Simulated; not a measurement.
This session for energies of removing a hydrogen of AlH7SiSn, SMILES [SiH3][AlH][SnH3] with the DFT code, driven from Python holds a mistake.

Notebook, run cell by cell (the value of a cell's last expression is shown):

In [1]:
```python
import dft as az
```

In [2]:
```python
SETTINGS = {
    "basis": "def2-SVP",
    "xc": "r2scan0",
}
```

In [3]:
```python
def energy(molecule, charge=0, unpaired=0):
    calc = molecule.calculation().basis(gaussian=SETTINGS["basis"]).functional(SETTINGS["xc"])
    if charge:
        calc = calc.charge(charge)
    if unpaired:
        calc = calc.spin("collinear", total=unpaired)
    report = calc.report
    if report["published_state_doubts"]:
        print("  doubts:", report["published_state_doubts"])
    return report["free_energy_ev"]
```

In [4]:
```python
def without(molecule, index):
    rest = az.Crystal.molecule()
    for i, site in enumerate(molecule.cartesian_sites):
        if i != index:
            rest = rest.atom(site.symbol, site.position_ang)
    return rest
```

In [5]:
```python
geometry_ang = [
    ("Si", [-1.6566, 0.9338, -0.9163]),
    ("Al", [0.5615, 0.3568, -0.7551]),
    ("Sn", [1.3306, -1.1424, 1.2505]),
    ("H", [-2.4596, -0.2211, -1.0331]),
    ("H", [-1.8946, 1.8016, -2.1444]),
    ("H", [-2.0952, 1.7573, 0.2656]),
    ("H", [1.6419, 0.8509, -1.8498]),
    ("H", [2.6102, -0.2642, 2.1856]),
    ("H", [-0.0061, -1.4931, 2.3286]),
    ("H", [2.0512, -2.6308, 0.6713]),
]
molecule = az.Crystal.molecule()
for symbol, xyz in geometry_ang:
    molecule = molecule.atom(symbol, xyz)

whole = energy(molecule, 0)
hydrogen = energy(az.Crystal.molecule().atom("H", (0, 0, 0)), 0, 1)
print(f"E(molecule) = {whole:.5f} eV, E(H) = {hydrogen:.5f} eV")
for index in [5, 6, 9]:
    radical = energy(without(molecule, index), 0, 1)
    print(f"H{index}: homolysis {96.485332 * (radical + hydrogen - whole):.1f} kJ/mol")
```
```text
Traceback (most recent call last):
  File "<cell 5>", line 17, in <module>
    whole = energy(molecule, 0)
  File "<cell 3>", line 7, in energy
    report = calc.report
             ^^^^^^^^^^^
AttributeError: 'Calculation' object has no attribute 'report'
```

What is wrong, and how is it mended?

The fault: the calculation is never run. The change:

```diff
--- before
+++ after
@@
         calc = calc.spin("collinear", total=unpaired)
-    report = calc.report
+    report = calc.run(threads=1).report
     if report["published_state_doubts"]:
```

Notebook, run cell by cell (the value of a cell's last expression is shown):

(earlier cells as before)

In [3]:
```python
def energy(molecule, charge=0, unpaired=0):
    calc = molecule.calculation().basis(gaussian=SETTINGS["basis"]).functional(SETTINGS["xc"])
    if charge:
        calc = calc.charge(charge)
    if unpaired:
        calc = calc.spin("collinear", total=unpaired)
    report = calc.run(threads=1).report
    if report["published_state_doubts"]:
        print("  doubts:", report["published_state_doubts"])
    return report["free_energy_ev"]
```

In [4]:
```python
def without(molecule, index):
    rest = az.Crystal.molecule()
    for i, site in enumerate(molecule.cartesian_sites):
        if i != index:
            rest = rest.atom(site.symbol, site.position_ang)
    return rest
```

In [5]:
```python
geometry_ang = [
    ("Si", [-1.6566, 0.9338, -0.9163]),
    ("Al", [0.5615, 0.3568, -0.7551]),
    ("Sn", [1.3306, -1.1424, 1.2505]),
    ("H", [-2.4596, -0.2211, -1.0331]),
    ("H", [-1.8946, 1.8016, -2.1444]),
    ("H", [-2.0952, 1.7573, 0.2656]),
    ("H", [1.6419, 0.8509, -1.8498]),
    ("H", [2.6102, -0.2642, 2.1856]),
    ("H", [-0.0061, -1.4931, 2.3286]),
    ("H", [2.0512, -2.6308, 0.6713]),
]
molecule = az.Crystal.molecule()
for symbol, xyz in geometry_ang:
    molecule = molecule.atom(symbol, xyz)

whole = energy(molecule, 0)
hydrogen = energy(az.Crystal.molecule().atom("H", (0, 0, 0)), 0, 1)
print(f"E(molecule) = {whole:.5f} eV, E(H) = {hydrogen:.5f} eV")
for index in [5, 6, 9]:
    radical = energy(without(molecule, index), 0, 1)
    print(f"H{index}: homolysis {96.485332 * (radical + hydrogen - whole):.1f} kJ/mol")
```
```text
E(molecule) = -20413.70255 eV, E(H) = -13.58464 eV
H5: homolysis 351.7 kJ/mol
H6: homolysis 333.5 kJ/mol
H9: homolysis 290.3 kJ/mol
```

Notes:
- Total energies depend on the basis set; only differences at equal settings carry meaning.
- The geometry is a force-field or estimated start, not a minimum of this method, and the basis set is short of its limit. All parts are taken at fixed geometry, without zero-point energy.
- def2 sets replace the cores of elements past krypton by effective core potentials.
- The spin-orbit lowering of heavy atoms is left out.
- Hardware and time: 49 s on 1 thread of Arm Neoverse V1 (shared host), peak memory 0.38 GiB.
